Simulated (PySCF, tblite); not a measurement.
# C₄H₁₁GePS: geometry, infrared bands and NMR shifts

Aim: predict the infrared bands and NMR shifts of C₄H₁₁GePS (`C=CCC[S][GeH2][PH2]`).

The runs use tblite 0.8.0 and PySCF 2.14.0, with density-fitted response routines of our own; the level of theory stands in each step. All values are computed, except where a source is named. Atoms count from 0, in the outputs and in this text.

### 1 Starting geometry

18 atoms, charge 0, multiplicity 1; geometry from: force field or distance geometry start.

Bonds of the start (Å): C0–C1 1.32, C1–C2 1.52, C2–C3 1.52, C3–S4 1.84, S4–Ge5 2.23, Ge5–P6 2.29, C0–H7 1.08, C0–H8 1.09, C1–H9 1.09, C2–H10 1.12, C2–H11 1.11, C3–H12 1.09, C3–H13 1.11, Ge5–H14 1.55, Ge5–H15 1.55, P6–H16 1.45, P6–H17 1.45.

### 2 Geometry optimisation with GFN2-xTB

Job settings and geometry (Å):

```
{"job": {"kind": "relax", "xc": "GFN2-xTB", "basis": "xTB"}, "charge": 0, "multiplicity": 1}
C     -2.464300     1.533000    -1.080400
C     -2.119400     1.524300     0.198000
C     -1.666400     0.250800     0.895200
C     -0.301800    -0.187700     0.388900
S      0.215000    -1.696800     1.301200
Ge     2.117300    -1.904300     0.159700
P      3.558600    -0.218200     0.734700
H     -2.442100     0.635100    -1.674000
H     -2.793600     2.459300    -1.539600
H     -2.175000     2.437400     0.788600
H     -2.429400    -0.548200     0.712600
H     -1.627100     0.439500     1.987700
H     -0.351100    -0.415800    -0.680400
H      0.443700     0.612400     0.574700
H      1.836400    -1.838700    -1.358700
H      2.770200    -3.265200     0.523500
H      2.891800     0.769600    -0.088400
H      4.528600    -0.580000    -0.281600
```

Command:

```sh
OMP_NUM_THREADS=1 python probes_run.py task.json out
```

One launch serves the whole session: the jobs run in the order shown.

What it wrote:

```text
step      E/eV     max force
  0    -594.45238    1.128
  1    -594.52580    0.685
  2    -594.57479    0.449
  3    -594.58451    0.402
  4    -594.59947    0.329
  5    -594.61212    0.305
  6    -594.61647    0.155
  7    -594.61881    0.118
  8    -594.62019    0.083
  9    -594.62153    0.091
 10    -594.62291    0.090
 11    -594.62442    0.095
 12    -594.62572    0.083
 13    -594.62664    0.075
 14    -594.62729    0.060
 15    -594.62789    0.057
 16    -594.62855    0.064
 17    -594.62923    0.065
 18    -594.62995    0.073
 19    -594.63081    0.090
 20    -594.63178    0.094
 21    -594.63270    0.073
 22    -594.63341    0.063
 23    -594.63402    0.054
 24    -594.63480    0.069
 25    -594.63589    0.087
 26    -594.63716    0.108
 27    -594.63836    0.096
 28    -594.63939    0.087
 29    -594.64039    0.077
 30    -594.64153    0.105
 31    -594.64276    0.111
 32    -594.64385    0.089
 33    -594.64482    0.086
 34    -594.64601    0.112
 35    -594.64770    0.157
 36    -594.64962    0.149
 37    -594.65117    0.082
 38    -594.65219    0.068
 39    -594.65303    0.083
 40    -594.65416    0.135
 41    -594.65585    0.158
 42    -594.65790    0.144
 43    -594.65986    0.169
 44    -594.66198    0.154
 45    -594.66477    0.122
 46    -594.66769    0.134
 47    -594.66964    0.094
 48    -594.67087    0.079
 49    -594.67175    0.080
 50    -594.67294    0.094
 51    -594.67433    0.084
 52    -594.67597    0.097
 53    -594.67682    0.096
 54    -594.67817    0.120
 55    -594.67934    0.114
 56    -594.68041    0.080
 57    -594.68122    0.070
 58    -594.68202    0.066
 59    -594.68266    0.100
 60    -594.68351    0.072
 61    -594.68434    0.074
 62    -594.68501    0.078
 63    -594.68544    0.054
 64    -594.68589    0.045
 65    -594.68634    0.064
 66    -594.68694    0.080
 67    -594.68762    0.088
 68    -594.68831    0.075
 69    -594.68887    0.067
 70    -594.68927    0.050
 71    -594.68955    0.045
 72    -594.68978    0.057
 73    -594.69000    0.047
 74    -594.69028    0.049
 75    -594.69063    0.072
 76    -594.69096    0.082
 77    -594.69122    0.047
 78    -594.69142    0.035
 79    -594.69159    0.034
 80    -594.69175    0.044
 81    -594.69193    0.044
 82    -594.69214    0.044
 83    -594.69238    0.048
 84    -594.69261    0.034
 85    -594.69279    0.031
 86    -594.69294    0.023
 87    -594.69308    0.028
 88    -594.69320    0.028
 89    -594.69332    0.025
 90    -594.69341    0.022
 91    -594.69349    0.020
 92    -594.69355    0.020
 93    -594.69360    0.015
 94    -594.69365    0.015
 95    -594.69370    0.016
 96    -594.69377    0.027
 97    -594.69386    0.032
 98    -594.69397    0.026
 99    -594.69404    0.016
100    -594.69410    0.015
101    -594.69414    0.017
102    -594.69420    0.021
103    -594.69428    0.021
104    -594.69435    0.016
105    -594.69440    0.018
106    -594.69445    0.018
107    -594.69452    0.024
108    -594.69465    0.029
109    -594.69483    0.038
110    -594.69505    0.045
111    -594.69533    0.042
112    -594.69571    0.054
113    -594.69629    0.065
114    -594.69712    0.067
115    -594.69790    0.100
116    -594.69867    0.112
117    -594.69974    0.085
118    -594.70125    0.079
119    -594.70238    0.090
120    -594.70367    0.097
121    -594.70147    0.263
122    -594.70478    0.055
123    -594.70520    0.043
124    -594.70593    0.066
125    -594.70636    0.050
126    -594.70664    0.041
127    -594.70714    0.034
128    -594.70740    0.034
129    -594.70769    0.042
130    -594.70800    0.041
131    -594.70835    0.054
132    -594.70866    0.044
133    -594.70897    0.036
134    -594.70924    0.039
135    -594.70955    0.040
136    -594.70973    0.031
137    -594.70991    0.027
138    -594.70999    0.022
139    -594.71005    0.017
140    -594.71011    0.019
141    -594.71018    0.016
142    -594.71023    0.014
143    -594.71027    0.014
144    -594.71030    0.018
145    -594.71035    0.023
146    -594.71041    0.025
147    -594.71048    0.023
148    -594.71054    0.016
149    -594.71059    0.017
150    -594.71063    0.018
151    -594.71069    0.017
152    -594.71075    0.014
153    -594.71079    0.015
154    -594.71083    0.013
155    -594.71085    0.017
156    -594.71087    0.011
157    -594.71089    0.009
```

The steps of the relaxation: (not every step is listed)

| step | energy from step 0 (eV) | largest force (eV/Å) |
| --- | --- | --- |
| 0 | 0.0000 | 1.1279 |
| 1 | -0.0734 | 0.6846 |
| 2 | -0.1224 | 0.4495 |
| 3 | -0.1321 | 0.4023 |
| 4 | -0.1471 | 0.3292 |
| 5 | -0.1597 | 0.3048 |
| 6 | -0.1641 | 0.1548 |
| 7 | -0.1664 | 0.1176 |
| 8 | -0.1678 | 0.0835 |
| 22 | -0.1810 | 0.0633 |
| 36 | -0.1972 | 0.1487 |
| 50 | -0.2206 | 0.0942 |
| 64 | -0.2335 | 0.0450 |
| 78 | -0.2390 | 0.0354 |
| 92 | -0.2412 | 0.0201 |
| 106 | -0.2421 | 0.0182 |
| 120 | -0.2513 | 0.0972 |
| 134 | -0.2569 | 0.0387 |
| 148 | -0.2582 | 0.0156 |
| 152 | -0.2584 | 0.0140 |
| 153 | -0.2584 | 0.0151 |
| 154 | -0.2585 | 0.0133 |
| 155 | -0.2585 | 0.0170 |
| 156 | -0.2585 | 0.0107 |
| 157 | -0.2585 | 0.0086 |

Close pairs (by a distance rule), those that changed most:

| bond | before (Å) | after (Å) | change (Å) |
| --- | --- | --- | --- |
| P6–H17 | 1.451 | 1.386 | -0.065 |
| P6–H16 | 1.448 | 1.390 | -0.058 |
| Ge5–H15 | 1.553 | 1.516 | -0.037 |
| C2–H10 | 1.120 | 1.091 | -0.029 |
| Ge5–P6 | 2.291 | 2.320 | +0.028 |
| C1–C2 | 1.521 | 1.497 | -0.024 |
| C2–H11 | 1.109 | 1.093 | -0.016 |
| Ge5–H14 | 1.546 | 1.530 | -0.016 |

The next job starts from the end point, and lists it.

### 3 Harmonic vibrations with GFN2-xTB

Job settings and geometry (Å):

```
{"job": {"kind": "ir", "xc": "GFN2-xTB", "basis": "xTB"}, "charge": 0, "multiplicity": 1}
C     -2.939290     1.864124    -0.690955
C     -1.965810     1.540553     0.138364
C     -1.659378     0.141300     0.572416
C     -0.255201    -0.247458     0.133188
S      0.121361    -1.963620     0.681558
Ge     2.315006    -1.988699     0.354762
P      3.203876     0.144405     0.554790
H     -3.596974     1.118558    -1.106980
H     -3.127995     2.882888    -0.983465
H     -1.314308     2.303948     0.544971
H     -2.380089    -0.556970     0.143644
H     -1.721439     0.068374     1.661490
H     -0.172557    -0.209562    -0.953288
H      0.484497     0.421855     0.581834
H      2.630216    -2.657633    -0.984669
H      2.881458    -2.949041     1.381579
H      3.000971     0.420668    -0.792358
H      4.486896    -0.327371     0.324803
```

What it wrote:

```text
mode    cm-1     km/mol
  1      16.8      0.60
  2      25.5      0.68
  3      54.7      0.42
  4      70.0      0.69
  5      94.3      0.25
  6     136.7     12.39
  7     144.8      5.73
  8     205.2      2.16
  9     298.8      2.16
 10     329.5     31.66
 11     354.6     14.31
 12     403.1     26.11
 13     437.5      6.91
 14     546.2      5.55
 15     608.3    333.89
 16     621.5     82.52
 17     699.8     82.74
 18     720.5      7.65
 19     747.8     11.58
 20     788.0      2.80
 21     840.9    312.54
 22     898.5     12.81
 23     929.9      1.18
 24     970.5      6.67
 25    1024.4     16.03
 26    1067.1      3.39
 27    1075.2      2.47
 28    1120.6     10.04
 29    1171.5      1.95
 30    1216.6      5.27
 31    1250.2      2.98
 32    1283.9      1.09
 33    1313.4     12.52
 34    1413.9      3.08
 35    1438.6      1.09
 36    1474.9      1.25
 37    1719.5     12.19
 38    1762.1    338.68
 39    1893.5    401.12
 40    2265.6     86.93
 41    2337.3    115.07
 42    2916.8     33.41
 43    2960.7      5.93
 44    2972.6     30.45
 45    2994.9     15.99
 46    3051.0     35.31
 47    3100.6     21.27
 48    3127.5     47.50
```

Which atoms move in the most intense modes:

| cm⁻¹ | km/mol | atoms |
| --- | --- | --- |
| 608 | 333.9 | H14 47 %, H15 22 % |
| 622 | 82.5 | C1 22 %, H8 20 %, H7 14 % |
| 700 | 82.7 | H17 78 % |
| 841 | 312.5 | H15 51 %, H14 46 % |
| 1762 | 338.7 | H14 92 % |
| 1894 | 401.1 | H15 92 % |
| 2266 | 86.9 | H16 72 %, H17 25 % |
| 2337 | 115.1 | H17 72 %, H16 25 % |

### 4 NMR shieldings: PBE0/pcSseg-1

Same as in step 3 but for these lines:

```diff
@@ -1,2 +1,2 @@
-{"job": {"kind": "ir", "xc": "GFN2-xTB", "basis": "xTB"}, "charge": 0, "multiplicity": 1}
+{"job": {"kind": "nmr", "xc": "PBE0", "basis": "pcSseg-1"}, "charge": 0, "multiplicity": 1}
 C     -2.939290     1.864124    -0.690955
```

With the program's defaults for keys left out, this is: GIAO PBE0/pcSseg-1 NMR shielding, non-relativistic, gas phase.

What it wrote:

```text
coarse grid: 68056 points
cycle   1  E = -2974.5107457173  dE = -1.287e-01  |g| = 9.141e-01  |ddm| = 3.871e+00
cycle   2  E = -2974.4780225809  dE =  3.272e-02  |g| = 9.636e-01  |ddm| = 1.168e+00
cycle   3  E = -2974.5854524400  dE = -1.074e-01  |g| = 1.054e-01  |ddm| = 7.784e-01
cycle   4  E = -2974.5874830148  dE = -2.031e-03  |g| = 3.439e-02  |ddm| = 1.587e-01
cycle   5  E = -2974.5878456006  dE = -3.626e-04  |g| = 5.986e-03  |ddm| = 4.730e-02
cycle   6  E = -2974.5878530339  dE = -7.433e-06  |g| = 2.692e-03  |ddm| = 7.334e-03
final grid: 140640 points
cycle   7  E = -2974.5878708661  dE =  2.822e-06  |g| = 4.265e-03  |ddm| = 6.413e-03
cycle   8  E = -2974.5878620543  dE =  8.812e-06  |g| = 7.204e-03  |ddm| = 1.001e-02
cycle   9  E = -2974.5878756959  dE = -1.364e-05  |g| = 4.280e-04  |ddm| = 6.175e-03
cycle  10  E = -2974.5878757489  dE = -5.299e-08  |g| = 7.638e-05  |ddm| = 4.939e-04
cycle  11  E = -2974.5878757497  dE = -7.922e-10  |g| = 4.291e-06  |ddm| = 5.565e-05
converged SCF energy = -2974.5878757497

GIAO shielding tensors (ppm)
atom      isotropic    diamagn.    paramagn.     s11        s22        s33       span
  0 C       63.771     252.099    -188.328    -48.502     82.550    157.265    205.768
  1 C       41.335     255.646    -214.311    -81.476     50.059    155.422    236.898
  2 C      144.902     247.230    -102.329    125.451    140.650    168.603     43.152
  3 C      150.866     254.477    -103.611    127.661    153.542    171.395     43.734
  4 S      662.493    1058.120    -395.627    546.856    604.285    836.338    289.482
  5 Ge    1414.686    2756.645   -1341.959   1250.636   1407.082   1586.340    335.704
  6 P      615.509     966.846    -351.337    568.432    605.575    672.521    104.088
  7 H       26.241      30.439      -4.198     22.572     25.404     30.746      8.174
  8 H       26.403      28.045      -1.642     23.347     25.245     30.617      7.270
  9 H       25.675      31.410      -5.735     22.917     24.415     29.693      6.776
 10 H       29.470      32.166      -2.696     24.793     29.337     34.279      9.486
 11 H       29.214      30.383      -1.170     24.966     29.491     33.183      8.217
 12 H       29.369      34.734      -5.366     23.902     29.465     34.739     10.837
 13 H       29.397      34.661      -5.264     21.215     32.477     34.499     13.285
 14 H       26.029      29.106      -3.077     18.491     21.317     38.280     19.789
 15 H       26.722      28.856      -2.134     19.645     21.686     38.837     19.192
 16 H       30.308      30.006       0.301     24.551     28.146     38.226     13.675
 17 H       30.426      28.515       1.911     24.598     26.618     40.064     15.466
```

Run time: 61 s. Hardware: 1 thread of Intel Xeon Platinum 8259CL at 2.50GHz, shared host; peak memory 1 GiB.

Shifts follow as δ = σ(reference) − σ, with reference shieldings (ppm) from runs at the same level and on the same kind of geometry: 1H TMS 31.72, 13C TMS 186.9, 31P H3PO4 318.4, 33S CS2 504, 73Ge GeMe4 1331. The references are single molecules in the gas phase, so shifts against H2O, NH3, PH3, H3PO4 or CFCl3 are not on the usual liquid scales and can be off by tens of ppm. Atoms listed in one row are averaged.

| atoms | environment | σ (ppm) | δ (ppm) |
| --- | --- | --- | --- |
| C1 | alkene CH | 41.3 | 145.6 |
| C0 | terminal =CH2 carbon | 63.8 | 123.2 |
| C2 | allylic sp3 CH2 | 144.9 | 42.0 |
| C3 | sp3 CH2 bonded to S | 150.9 | 36.1 |
| H9 | hydrogen on an alkene CH | 25.68 | 6.04 |
| H7 | hydrogen on a terminal =CH2 carbon | 26.24 | 5.48 |
| H14, H15 | hydrogen on a germanium bonded to P, S | 26.38 | 5.34 |
| H8 | hydrogen on a terminal =CH2 carbon | 26.40 | 5.31 |
| H10, H11 | hydrogen on an allylic sp3 CH2 | 29.34 | 2.38 |
| H12, H13 | hydrogen on an sp3 CH2 bonded to S | 29.38 | 2.33 |
| H16, H17 | hydrogen on a phosphorus bonded to Ge | 30.37 | 1.35 |
| S4 | sulfur bonded to C, Ge | 662 | -159 |
| Ge5 | germanium bonded to P, S, 2 H | 1415 | -84 |
| P6 | phosphorus bonded to Ge, 2 H | 615.5 | -297.1 |

Charges from the same density, by scheme (e):

| atoms | Mulliken | IAO | Hirshfeld | ESP fit |
| --- | --- | --- | --- | --- |
| C0 | -0.14 | -0.32 | -0.10 | -0.50 |
| C1 | -0.24 | -0.13 | -0.03 | -0.13 |
| C2 | -0.15 | -0.26 | -0.07 | -0.01 |
| C3 | -0.38 | -0.31 | -0.07 | -0.20 |
| S4 | -0.19 | -0.18 | -0.10 | -0.30 |
| Ge5 | 0.08 | 0.41 | 0.26 | 0.31 |
| P6 | -0.10 | -0.08 | 0.00 | -0.31 |

Mayer bond orders: C0–C1 1.99, C1–C2 1.04, C2–C3 1.01, C3–S4 0.98, S4–Ge5 1.01, Ge5–P6 1.01.

### 5 Outcome

| quantity | value |
| --- | --- |
| strongest single infrared mode (GFN2-xTB) | 1894 cm⁻¹, 401 km/mol |
| zero-point energy (GFN2-xTB) | 81.3 kcal/mol |
| 13C shifts against TMS (PBE0/pcSseg-1) | 145.6, 123.2, 42.0, 36.1 ppm |
| 1H shifts against TMS (PBE0/pcSseg-1, means over atoms taken as alike) | 6.04, 5.48, 5.34, 5.31, 2.38, 2.33, 1.35 ppm |
| 33S shifts against CS2 (PBE0/pcSseg-1) | -159 ppm |
| 73Ge shifts against GeMe4 (PBE0/pcSseg-1) | -84 ppm |
| 31P shifts against H3PO4 (PBE0/pcSseg-1) | -297.1 ppm |

What this shows: The optimisation took 157 steps and gained 0.259 eV; among the close pairs (by a distance rule), P6–H17 changed most, from 1.451 to 1.386 Å. No mode is imaginary among the 48: a minimum at this level. The strongest single mode, at 1894 cm⁻¹, moves mainly H15. GFN2-xTB is a fitted tight-binding method: band positions and strengths are rough. Its intensities can rank the bands wrongly. The most deshielded carbon is C1 (alkene CH), at 145.6 ppm: as expected for a trigonal carbon in a double bond. The most deshielded hydrogen is H9 (hydrogen on an alkene CH), at 6.04 ppm: a vinylic proton, deshielded by the sp2 carbon and the C=C anisotropy. At PBE0/pcSseg-1: Shielding is most anisotropic at Ge5 (span 336 ppm, paramagnetic term -1342 ppm). Spin-orbit coupling is left out, which matters for shieldings and couplings at and beside the heavy atoms.
